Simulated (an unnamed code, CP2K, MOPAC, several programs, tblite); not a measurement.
Energy against volume for K3BrS built on the antiperovskite prototype, at fixed shape and fractional coordinates, computed by several methods (PBE and r2SCAN, where shown, with plane waves in the unnamed code); the cell shown is that of r2SCAN. Space group Pm-3m (No. 221), cubic; a = 5.955 Å in the conventional setting, 42.24 Å³ an atom. Around Br lie 12 K at 4.21 Å; around S lie 6 K at 2.98 Å; around K lie 2 S at 2.98 Å and 4 Br at 4.21 Å. These are computed values for a spin-unpolarised cell that may be hypothetical; none is a measurement. Energies count from each curve's lowest point; fits are third-order Birch-Murnaghan.

```xyz
5
Lattice="5.9551 0.0000 0.0000 0.0000 5.9551 0.0000 0.0000 0.0000 5.9551" Properties=species:S:1:pos:R:3 pbc="T T T"
Br    0.0000    0.0000    0.0000
S     2.9776    2.9776    2.9776
K     2.9776    2.9776    0.0000
K     2.9776    0.0000    2.9776
K     0.0000    2.9776    2.9776
```

PBE/DZVP (CP2K), on the shape of the cell shown:
```tsv
V (Å³/atom)	E (meV/atom)
37.170	43.69
39.704	12.75
42.238	0.00
44.773	0.62
47.307	11.10
```
V₀ = 43.34 Å³ an atom and B₀ = 13 GPa.

light PBE (260 eV, its own mesh), on the shape of the cell shown:
```csv
V (Å³/atom),E (meV/atom)
38.859,27.87
40.549,8.99
42.238,3.28
43.928,0.00
45.617,7.27
47.307,16.73
```
The points scatter about a smooth fit, as a low cutoff and a light mesh can make them, so no fit is quoted.

PM7 (MOPAC), on the shape of the cell shown, as a cluster of 40 atoms at the zone centre:
```tsv
V (Å³/atom)	E (meV/atom)
37.170	75.91
39.704	11.81
42.238	0.00
44.773	16.49
47.307	52.80
```
The points scatter about a smooth fit, so no fit is quoted.

GFN2-xTB (tblite), on the shape of the cell shown, as a cluster of 40 atoms at the zone centre:

| V (Å³/atom) | E (meV/atom) |
| --- | --- |
| 37.170 | 101.47 |
| 39.704 | 59.30 |
| 42.238 | 30.50 |
| 44.773 | 11.45 |
| 47.307 | 0.00 |

This method gives a far smaller gap than DFT in a full basis, or none.
The lowest point is an end point, so the minimum isn't bracketed.

r2SCAN, on the shape of its own relaxed cell:
```
V (Å³/atom)  E (meV/atom)
     39.704          7.18
     40.971          1.72
     42.238          0.00
     43.506          1.48
     44.773          5.66
```
V₀ = 42.25 Å³ an atom and B₀ = 13 GPa.

The runs are scalar-relativistic, without spin-orbit coupling.

Wall times, where recorded: PBE single point in the unnamed code (6 runs, 5 atoms), 0.59 to 0.85 s each on 2 threads; r2SCAN single point in the unnamed code (5 runs, 5 atoms), 5.2 to 5.4 s each on 2 threads. They ran on Arm Neoverse V1. The hosts were shared, so the times are rough. The unnamed code was a development build.
